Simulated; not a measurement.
**An N vacancy in wurtzite GaN, 95 atoms, charge +3**

How high is the barrier for this jump? The start is relaxed, a band joins it to the far end, and PBEsol and HSE06 are the levels used.

All numbers are computed with an electronic-structure code (PAW, plane waves).

### 1 Starting point

95 atoms (48 Ga, 47 N); a = 9.548 Å, b = 11.025 Å, c = 10.371 Å, α = 90.00°, β = 90.00°, γ = 90.00°. All atoms were shaken off their sites by about 0.02 Å along each axis. Defect site 1: (0.500, 0.583, 0.438).

The runs, in order: (2) PBEsol relaxation at the single k point (¼, ¼, ¼), on 1 × NVIDIA GB200 with 8 threads of Arm Neoverse-V2; (3) HSE06 single point at the single k point (¼, ¼, ¼), on 1 × NVIDIA GB200 with 8 threads of Arm Neoverse-V2; (4) PBEsol band at the single k point (¼, ¼, ¼), on 1 × NVIDIA GB200 with 8 threads of Arm Neoverse-V2; (5) HSE06 single point at the single k point (¼, ¼, ¼), on 1 × NVIDIA GB200 with 8 threads of Arm Neoverse-V2.

### 2 PBEsol relaxation in the fixed cell

The input, in.yaml:

```yaml
crystal:
  lattice:
    - [9.548238, 0.000000, 0.000000]
    - [0.000000, 11.025355, 0.000000]
    - [0.000000, 0.000000, 10.371236]
  atoms:
    - { symbol: Ga, position: [0.163518, 0.082687, 0.248523] }
    - { symbol: Ga, position: [0.166677, 0.081219, 0.754966] }
    - { symbol: Ga, position: [0.001666, 0.333180, 0.251578] }
    - { symbol: Ga, position: [0.000152, 0.334094, 0.752075] }
    - { symbol: Ga, position: [0.499942, 0.082305, 0.251845] }
    - { symbol: Ga, position: [0.498368, 0.081175, 0.749533] }
    - { symbol: Ga, position: [0.330893, 0.335662, 0.252227] }
    - { symbol: Ga, position: [0.333154, 0.330259, 0.744696] }
    - { symbol: Ga, position: [0.166148, 0.584079, 0.250429] }
    - { symbol: Ga, position: [0.166950, 0.583583, 0.752321] }
    - { symbol: Ga, position: [0.998264, 0.835674, 0.250247] }
    - { symbol: Ga, position: [0.997421, 0.832454, 0.753709] }
    - { symbol: Ga, position: [0.834247, 0.085295, 0.249815] }
    - { symbol: Ga, position: [0.833954, 0.088570, 0.747306] }
    - { symbol: Ga, position: [0.667363, 0.330614, 0.248856] }
    - { symbol: Ga, position: [0.667114, 0.335549, 0.749810] }
    - { symbol: Ga, position: [0.498351, 0.585180, 0.253422] }
    - { symbol: Ga, position: [0.502024, 0.585662, 0.751899] }
    - { symbol: Ga, position: [0.333157, 0.833631, 0.249313] }
    - { symbol: Ga, position: [0.333085, 0.834196, 0.751596] }
    - { symbol: Ga, position: [0.834003, 0.580261, 0.247246] }
    - { symbol: Ga, position: [0.832925, 0.583918, 0.750758] }
    - { symbol: Ga, position: [0.666517, 0.831015, 0.250566] }
    - { symbol: Ga, position: [0.664529, 0.834806, 0.752088] }
    - { symbol: Ga, position: [0.998070, 0.165657, 0.500784] }
    - { symbol: Ga, position: [0.000293, 0.168042, 0.000468] }
    - { symbol: Ga, position: [0.331240, 0.168373, 0.496398] }
    - { symbol: Ga, position: [0.331374, 0.167029, 0.999502] }
    - { symbol: Ga, position: [0.164761, 0.417831, 0.499844] }
    - { symbol: Ga, position: [0.167950, 0.413851, 0.998684] }
    - { symbol: Ga, position: [0.003954, 0.665601, 0.501963] }
    - { symbol: Ga, position: [0.996862, 0.666616, 0.997831] }
    - { symbol: Ga, position: [0.665163, 0.165549, 0.498897] }
    - { symbol: Ga, position: [0.666895, 0.165638, 0.000019] }
    - { symbol: Ga, position: [0.502847, 0.417062, 0.500565] }
    - { symbol: Ga, position: [0.498642, 0.416397, 0.002348] }
    - { symbol: Ga, position: [0.332342, 0.669683, 0.502283] }
    - { symbol: Ga, position: [0.329317, 0.665331, 0.996893] }
    - { symbol: Ga, position: [0.168891, 0.915214, 0.500805] }
    - { symbol: Ga, position: [0.165985, 0.914902, 0.999374] }
    - { symbol: Ga, position: [0.833030, 0.419249, 0.499115] }
    - { symbol: Ga, position: [0.830117, 0.415299, 0.998399] }
    - { symbol: Ga, position: [0.667018, 0.667936, 0.502152] }
    - { symbol: Ga, position: [0.665628, 0.666976, 0.998028] }
    - { symbol: Ga, position: [0.498257, 0.916298, 0.499232] }
    - { symbol: Ga, position: [0.502556, 0.914388, 0.000511] }
    - { symbol: Ga, position: [0.831021, 0.917041, 0.497427] }
    - { symbol: Ga, position: [0.829649, 0.917860, 0.998441] }
    - { symbol: N, position: [0.004234, 0.165941, 0.185748] }
    - { symbol: N, position: [0.998105, 0.167083, 0.688864] }
    - { symbol: N, position: [0.334976, 0.166612, 0.188789] }
    - { symbol: N, position: [0.333292, 0.167456, 0.689207] }
    - { symbol: N, position: [0.168692, 0.418464, 0.187203] }
    - { symbol: N, position: [0.160904, 0.415506, 0.686200] }
    - { symbol: N, position: [0.999525, 0.665584, 0.189995] }
    - { symbol: N, position: [0.000103, 0.667473, 0.688362] }
    - { symbol: N, position: [0.669023, 0.165515, 0.186281] }
    - { symbol: N, position: [0.665067, 0.167154, 0.687705] }
    - { symbol: N, position: [0.504000, 0.417775, 0.186030] }
    - { symbol: N, position: [0.496176, 0.416615, 0.687754] }
    - { symbol: N, position: [0.332607, 0.667466, 0.186716] }
    - { symbol: N, position: [0.336458, 0.667114, 0.687592] }
    - { symbol: N, position: [0.169107, 0.914928, 0.188370] }
    - { symbol: N, position: [0.169725, 0.917821, 0.684875] }
    - { symbol: N, position: [0.834734, 0.419067, 0.185102] }
    - { symbol: N, position: [0.832269, 0.415242, 0.689788] }
    - { symbol: N, position: [0.671202, 0.663750, 0.192783] }
    - { symbol: N, position: [0.667679, 0.670979, 0.693246] }
    - { symbol: N, position: [0.501888, 0.913763, 0.188493] }
    - { symbol: N, position: [0.500266, 0.919999, 0.690870] }
    - { symbol: N, position: [0.830088, 0.920026, 0.186258] }
    - { symbol: N, position: [0.834710, 0.914733, 0.688650] }
    - { symbol: N, position: [0.167066, 0.081915, 0.438959] }
    - { symbol: N, position: [0.164546, 0.085559, 0.937902] }
    - { symbol: N, position: [0.000303, 0.333004, 0.438966] }
    - { symbol: N, position: [0.002076, 0.334976, 0.941296] }
    - { symbol: N, position: [0.502369, 0.083899, 0.439284] }
    - { symbol: N, position: [0.501718, 0.085133, 0.935814] }
    - { symbol: N, position: [0.331399, 0.333947, 0.436311] }
    - { symbol: N, position: [0.331760, 0.331833, 0.939635] }
    - { symbol: N, position: [0.164967, 0.584121, 0.436381] }
    - { symbol: N, position: [0.165724, 0.584201, 0.936076] }
    - { symbol: N, position: [0.999618, 0.833204, 0.435818] }
    - { symbol: N, position: [0.997306, 0.831773, 0.939608] }
    - { symbol: N, position: [0.830402, 0.081428, 0.437123] }
    - { symbol: N, position: [0.836228, 0.086396, 0.938711] }
    - { symbol: N, position: [0.665757, 0.333164, 0.436359] }
    - { symbol: N, position: [0.665513, 0.332522, 0.936456] }
    - { symbol: N, position: [0.498771, 0.581311, 0.936231] }
    - { symbol: N, position: [0.333387, 0.836809, 0.437981] }
    - { symbol: N, position: [0.335079, 0.833532, 0.939187] }
    - { symbol: N, position: [0.829788, 0.580185, 0.440555] }
    - { symbol: N, position: [0.833561, 0.580666, 0.938225] }
    - { symbol: N, position: [0.665255, 0.835107, 0.434549] }
    - { symbol: N, position: [0.663770, 0.830636, 0.939167] }
  symmetry: { detect: false }
kpoints:
  mp_grid: { grid: [1, 1, 1], shift: [0.25, 0.25, 0.25] }
hamiltonian:
  xc: pbesol
total_charge: 3
scf:
  occupations: { method: fermi_dirac, width: 0.01 }
relax:
  f_tol: 0.03
  max_steps: 80
  escape_saddle: false
  adjacent_minimum: "off"
output:
  forces: true
  eigenvalues: true
  populations: true
  charged_corrections: { epsilon: 9.5 }
```

On the command line:

```sh
$ dft run in.yaml --threads 8 --pin off --max-ram 118750MiB --runs-dir r --events-out ev --progress --plain --backend cuda --devices 0, --max-vram 170GiB
```

The log of this run was not kept. Its report gave:

```tsv
item	value
plane waves	21341
k points	1
bands	523
electrons	856
SCF iterations of the last step	7
free energy (eV)	-197546.0052
E at zero smearing (eV)	-197546.0052
Fermi energy (eV)	10.041
largest force (eV/Å)	0.017 on atom 42
monopole term (eV)	1.869
```

Run time: 6.5 s. Hardware: 1 × NVIDIA GB200 with 8 threads of Arm Neoverse-V2, shared host; peak host memory 2 GiB.

Recorded steps of the relaxation:

```tsv
accepted step	energy change (eV)	largest force component (eV/Å)	SCF cycles
1	0.000	1.113	7
2	-0.771	0.695	8
3	-1.402	0.858	10
4	-1.962	0.563	6
5	-2.063	0.425	6
6	-2.195	0.059	5
7	-2.198	0.016	7
```

Largest shifts, less the median shift:

```tsv
atom	shift (Å)	dx	dy	dz
Ga17	0.482	0.012	-0.022	-0.481
Ga35	0.400	-0.030	-0.379	0.124
Ga43	0.363	0.299	0.175	0.108
Ga37	0.354	-0.300	0.156	0.105
Ga8	0.090	-0.039	0.013	0.081
Ga36	0.089	0.010	-0.041	-0.078
Ga39	0.083	-0.057	0.060	-0.006
Ga27	0.080	-0.003	-0.068	0.041
```

Distances from the vacant site:

```tsv
atom	before (Å)	after (Å)	own shift (Å)
Ga43	1.963	2.327	0.364
Ga37	1.978	2.331	0.354
Ga35	1.944	2.343	0.400
Ga17	1.916	2.395	0.480
N92	3.149	3.171	0.046
N81	3.199	3.178	0.034
N87	3.180	3.188	0.021
N79	3.186	3.189	0.010
```

Spacing of the frontier levels at the single k point (¼, ¼, ¼): 1.27 eV (9.405 to 10.678 eV).

### 3 HSE06 on the final geometry

The input, in.yaml:

```yaml
crystal:
  lattice:
    - [9.548238, 0.000000, 0.000000]
    - [0.000000, 11.025355, 0.000000]
    - [0.000000, 0.000000, 10.371236]
  atoms:
    - { symbol: Ga, position: [0.165727, 0.083760, 0.247999] }
    - { symbol: Ga, position: [0.165609, 0.083581, 0.750692] }
    - { symbol: Ga, position: [0.999629, 0.332632, 0.249590] }
    - { symbol: Ga, position: [0.999682, 0.331912, 0.751182] }
    - { symbol: Ga, position: [0.499703, 0.083944, 0.249362] }
    - { symbol: Ga, position: [0.499683, 0.084655, 0.751004] }
    - { symbol: Ga, position: [0.331262, 0.332113, 0.247959] }
    - { symbol: Ga, position: [0.329140, 0.331477, 0.752632] }
    - { symbol: Ga, position: [0.165181, 0.582312, 0.247585] }
    - { symbol: Ga, position: [0.163442, 0.581019, 0.752713] }
    - { symbol: Ga, position: [0.999760, 0.833924, 0.248917] }
    - { symbol: Ga, position: [0.999744, 0.833763, 0.750778] }
    - { symbol: Ga, position: [0.833692, 0.083684, 0.247979] }
    - { symbol: Ga, position: [0.833730, 0.083533, 0.750722] }
    - { symbol: Ga, position: [0.668056, 0.332080, 0.248048] }
    - { symbol: Ga, position: [0.670294, 0.331453, 0.752601] }
    - { symbol: Ga, position: [0.499729, 0.583250, 0.207211] }
    - { symbol: Ga, position: [0.499701, 0.583118, 0.750083] }
    - { symbol: Ga, position: [0.332930, 0.835609, 0.247779] }
    - { symbol: Ga, position: [0.333312, 0.837638, 0.752554] }
    - { symbol: Ga, position: [0.834221, 0.582384, 0.247640] }
    - { symbol: Ga, position: [0.835979, 0.581014, 0.752713] }
    - { symbol: Ga, position: [0.666556, 0.835612, 0.247748] }
    - { symbol: Ga, position: [0.666128, 0.837666, 0.752570] }
    - { symbol: Ga, position: [0.999777, 0.168072, 0.500406] }
    - { symbol: Ga, position: [0.999747, 0.166729, 0.999677] }
    - { symbol: Ga, position: [0.331052, 0.162265, 0.500519] }
    - { symbol: Ga, position: [0.332688, 0.165317, 0.000198] }
    - { symbol: Ga, position: [0.165142, 0.415242, 0.502285] }
    - { symbol: Ga, position: [0.165484, 0.415887, 0.000678] }
    - { symbol: Ga, position: [0.999763, 0.667262, 0.500255] }
    - { symbol: Ga, position: [0.999796, 0.667829, 0.000604] }
    - { symbol: Ga, position: [0.668586, 0.162166, 0.500476] }
    - { symbol: Ga, position: [0.666799, 0.165315, 0.000201] }
    - { symbol: Ga, position: [0.499762, 0.382774, 0.512728] }
    - { symbol: Ga, position: [0.499759, 0.412720, 0.994993] }
    - { symbol: Ga, position: [0.301044, 0.683864, 0.512614] }
    - { symbol: Ga, position: [0.329700, 0.668816, 0.994837] }
    - { symbol: Ga, position: [0.162968, 0.920707, 0.500379] }
    - { symbol: Ga, position: [0.165200, 0.917779, 0.999953] }
    - { symbol: Ga, position: [0.834259, 0.415207, 0.502333] }
    - { symbol: Ga, position: [0.834014, 0.415880, 0.000699] }
    - { symbol: Ga, position: [0.698409, 0.683900, 0.512708] }
    - { symbol: Ga, position: [0.669889, 0.668840, 0.994862] }
    - { symbol: Ga, position: [0.499719, 0.918472, 0.502137] }
    - { symbol: Ga, position: [0.499753, 0.918008, 0.000427] }
    - { symbol: Ga, position: [0.836704, 0.920645, 0.500404] }
    - { symbol: Ga, position: [0.834384, 0.917763, 0.999964] }
    - { symbol: N, position: [0.999724, 0.167047, 0.187754] }
    - { symbol: N, position: [0.999708, 0.166508, 0.687762] }
    - { symbol: N, position: [0.333164, 0.166554, 0.188345] }
    - { symbol: N, position: [0.332874, 0.166792, 0.687716] }
    - { symbol: N, position: [0.166362, 0.416684, 0.188865] }
    - { symbol: N, position: [0.166075, 0.416525, 0.688841] }
    - { symbol: N, position: [0.999749, 0.666808, 0.188967] }
    - { symbol: N, position: [0.999814, 0.666483, 0.687494] }
    - { symbol: N, position: [0.666310, 0.166530, 0.188360] }
    - { symbol: N, position: [0.666582, 0.166728, 0.687695] }
    - { symbol: N, position: [0.499700, 0.414699, 0.188127] }
    - { symbol: N, position: [0.499786, 0.416111, 0.690347] }
    - { symbol: N, position: [0.331272, 0.667866, 0.188049] }
    - { symbol: N, position: [0.332740, 0.667074, 0.690284] }
    - { symbol: N, position: [0.166229, 0.916672, 0.188225] }
    - { symbol: N, position: [0.166367, 0.916509, 0.687508] }
    - { symbol: N, position: [0.832992, 0.416732, 0.188930] }
    - { symbol: N, position: [0.833454, 0.416545, 0.688831] }
    - { symbol: N, position: [0.668259, 0.667921, 0.188019] }
    - { symbol: N, position: [0.666770, 0.667065, 0.690387] }
    - { symbol: N, position: [0.499769, 0.916905, 0.188680] }
    - { symbol: N, position: [0.499727, 0.917432, 0.688670] }
    - { symbol: N, position: [0.833339, 0.916620, 0.188214] }
    - { symbol: N, position: [0.833169, 0.916477, 0.687526] }
    - { symbol: N, position: [0.165114, 0.084191, 0.436561] }
    - { symbol: N, position: [0.166089, 0.083449, 0.938063] }
    - { symbol: N, position: [0.999580, 0.334371, 0.438055] }
    - { symbol: N, position: [0.999640, 0.333456, 0.938504] }
    - { symbol: N, position: [0.499636, 0.083419, 0.438057] }
    - { symbol: N, position: [0.499624, 0.083626, 0.938363] }
    - { symbol: N, position: [0.331551, 0.333551, 0.437142] }
    - { symbol: N, position: [0.331885, 0.332605, 0.938975] }
    - { symbol: N, position: [0.167173, 0.581742, 0.437007] }
    - { symbol: N, position: [0.165300, 0.582885, 0.939067] }
    - { symbol: N, position: [0.999749, 0.832721, 0.437907] }
    - { symbol: N, position: [0.999679, 0.833204, 0.938160] }
    - { symbol: N, position: [0.834316, 0.084101, 0.436529] }
    - { symbol: N, position: [0.833187, 0.083440, 0.938079] }
    - { symbol: N, position: [0.667763, 0.333290, 0.437180] }
    - { symbol: N, position: [0.667416, 0.332590, 0.938953] }
    - { symbol: N, position: [0.499686, 0.583289, 0.939722] }
    - { symbol: N, position: [0.333987, 0.834673, 0.437008] }
    - { symbol: N, position: [0.332817, 0.834651, 0.938872] }
    - { symbol: N, position: [0.832143, 0.581847, 0.437095] }
    - { symbol: N, position: [0.834059, 0.582890, 0.939063] }
    - { symbol: N, position: [0.665332, 0.834713, 0.437028] }
    - { symbol: N, position: [0.666527, 0.834694, 0.938883] }
  symmetry: { detect: false }
kpoints:
  mp_grid: { grid: [1, 1, 1], shift: [0.25, 0.25, 0.25] }
hamiltonian:
  xc: hse06
total_charge: 3
scf:
  occupations: { method: fermi_dirac, width: 0.01 }
output:
  forces: true
  eigenvalues: true
  populations: true
  charged_corrections: { epsilon: 9.5 }
  eigenstates: { kpoints: [[0.25, 0.25, 0.25]], e_range: [-6.0, 6.0], localisation: true }
```

On the command line:

```sh
$ dft run in.yaml --threads 8 --pin off --max-ram 118750MiB --runs-dir r --events-out ev --progress --plain --backend cuda --devices 0, --max-vram 170GiB
```

From the report of the run (the log itself wasn't saved):

```tsv
item	value
plane waves	21341
k points	1
bands	523
electrons	856
SCF iterations	22
outer exchange loops	2
free energy (eV)	-199727.7705
E at zero smearing (eV)	-199727.7705
Fermi energy (eV)	9.824
largest force (eV/Å)	0.194 on atom 17
monopole term (eV)	1.869
```

Wall time 36 s (1 × NVIDIA GB200 with 8 threads of Arm Neoverse-V2, shared host); peak host memory 4.6 GiB.

At the single k point (¼, ¼, ¼) the filled levels end at 8.712 eV and the empty ones begin at 10.937 eV, a spacing of 2.22 eV.

Frontier states and how far they spread:

```tsv
level (eV)	spin	filling	atoms sharing it	main element	its share	largest atom
-0.54	both	2.00	51.2	N	0.83	–
-0.46	both	2.00	49.6	N	0.83	–
-0.44	both	2.00	56.1	N	0.83	–
-0.40	both	2.00	47.1	N	0.84	–
-0.38	both	2.00	54.5	N	0.84	–
-0.10	both	2.00	49.2	N	0.85	–
0.00	both	2.00	48.4	N	0.85	–
2.22	both	0.00	11.8	Ga	0.63	Ga37 (0.15)
```

The largest force by HSE06 is 0.19 eV/Å, on Ga17: the geometry is not this level's minimum.

### 4 Elastic band between the two sites

The input, in.yaml:

```yaml
crystal:
  lattice:
    - [9.548238, 0.000000, 0.000000]
    - [0.000000, 11.025355, 0.000000]
    - [0.000000, 0.000000, 10.371236]
  atoms:
    - { symbol: Ga, position: [0.165727, 0.083760, 0.247999] }
    - { symbol: Ga, position: [0.165609, 0.083581, 0.750692] }
    - { symbol: Ga, position: [0.999629, 0.332632, 0.249590] }
    - { symbol: Ga, position: [0.999682, 0.331912, 0.751182] }
    # ... 12 atom lines left out here ...
    - { symbol: Ga, position: [0.499729, 0.583250, 0.207211] }
    # ... 17 atom lines left out here ...
    - { symbol: Ga, position: [0.499762, 0.382774, 0.512728] }
    # ... 1 atom line left out here ...
    - { symbol: Ga, position: [0.301044, 0.683864, 0.512614] }
    # ... 5 atom lines left out here ...
    - { symbol: Ga, position: [0.698409, 0.683900, 0.512708] }
    # ... 16 atom lines left out here ...
    - { symbol: N, position: [0.499786, 0.416111, 0.690347] }
    # ... 1 atom line left out here ...
    - { symbol: N, position: [0.332740, 0.667074, 0.690284] }
    # ... 4 atom lines left out here ...
    - { symbol: N, position: [0.668259, 0.667921, 0.188019] }
    # ... 19 atom lines left out here ...
    - { symbol: N, position: [0.667763, 0.333290, 0.437180] }
    # ... 4 atom lines left out here ...
    - { symbol: N, position: [0.832143, 0.581847, 0.437095] }
    # ... 3 atom lines left out here ...
  symmetry: { detect: false }
kpoints:
  mp_grid: { grid: [1, 1, 1], shift: [0.25, 0.25, 0.25] }
hamiltonian:
  xc: pbesol
total_charge: 3
scf:
  occupations: { method: fermi_dirac, width: 0.01 }
neb:
  images: 5
  f_tol: 0.06
  max_iterations: 90
  relax_end_points: true
  final_atoms:
    - { symbol: Ga, position: [0.165727, 0.083760, 0.247999] }
    - { symbol: Ga, position: [0.165609, 0.083581, 0.750692] }
    - { symbol: Ga, position: [0.999629, 0.332632, 0.249590] }
    - { symbol: Ga, position: [0.999682, 0.331912, 0.751182] }
    # ... 12 atom lines left out here ...
    - { symbol: Ga, position: [0.499729, 0.583250, 0.207211] }
    # ... 17 atom lines left out here ...
    - { symbol: Ga, position: [0.499762, 0.382774, 0.512728] }
    # ... 1 atom line left out here ...
    - { symbol: Ga, position: [0.301044, 0.683864, 0.512614] }
    # ... 5 atom lines left out here ...
    - { symbol: Ga, position: [0.698409, 0.683900, 0.512708] }
    # ... 16 atom lines left out here ...
    - { symbol: N, position: [0.499786, 0.416111, 0.690347] }
    # ... 1 atom line left out here ...
    - { symbol: N, position: [0.332740, 0.667074, 0.690284] }
    # ... 4 atom lines left out here ...
    - { symbol: N, position: [0.668259, 0.667921, 0.188019] }
    # ... 19 atom lines left out here ...
    - { symbol: N, position: [0.667763, 0.333290, 0.437180] }
    # ... 4 atom lines left out here ...
    - { symbol: N, position: [0.500000, 0.583330, 0.438150] }
    # ... 3 atom lines left out here ...
```

On the command line:

```sh
$ dft run in.yaml --threads 8 --pin off --max-ram 118750MiB --runs-dir r --events-out ev --progress --plain --backend cuda --devices 0, --max-vram 170GiB
```

The log of this run was not kept. Its report gave:

```tsv
item	value
plane waves	21341
k points	1
bands	523
electrons	856
SCF iterations of the last step	6
free energy (eV)	-197543.3145
E at zero smearing (eV)	-197543.3145
Fermi energy (eV)	10.040
largest force (eV/Å)	0.065 on atom 17
```

It took 39 s on 1 × NVIDIA GB200 with 8 threads of Arm Neoverse-V2, shared host; peak host memory 2.8 GiB.

The converged band, image by image:

```tsv
image	path (Å)	energy (eV)	N92: x	y	z (Å)
0	0.00	0.000	7.945	6.415	4.533
1	0.64	0.893	7.453	6.250	4.430
2	1.28	2.005	6.919	6.079	4.325
3	1.92	2.691	6.361	5.999	4.314
4	2.55	2.006	5.803	6.079	4.323
5	3.19	0.903	5.271	6.250	4.428
6	3.84	0.000	4.779	6.414	4.532
```

At the highest image the nearest atoms to N92 are Ga43 at 1.83 Å, Ga35 at 2.26 Å, Ga41 at 2.26 Å, Ga17 at 2.40 Å, Ga21 at 2.40 Å.

The barrier read from these images is 2.69 eV, at the single k point (¼, ¼, ¼) in a cell of 95 atoms.

(Continued in part 2 of 2.)
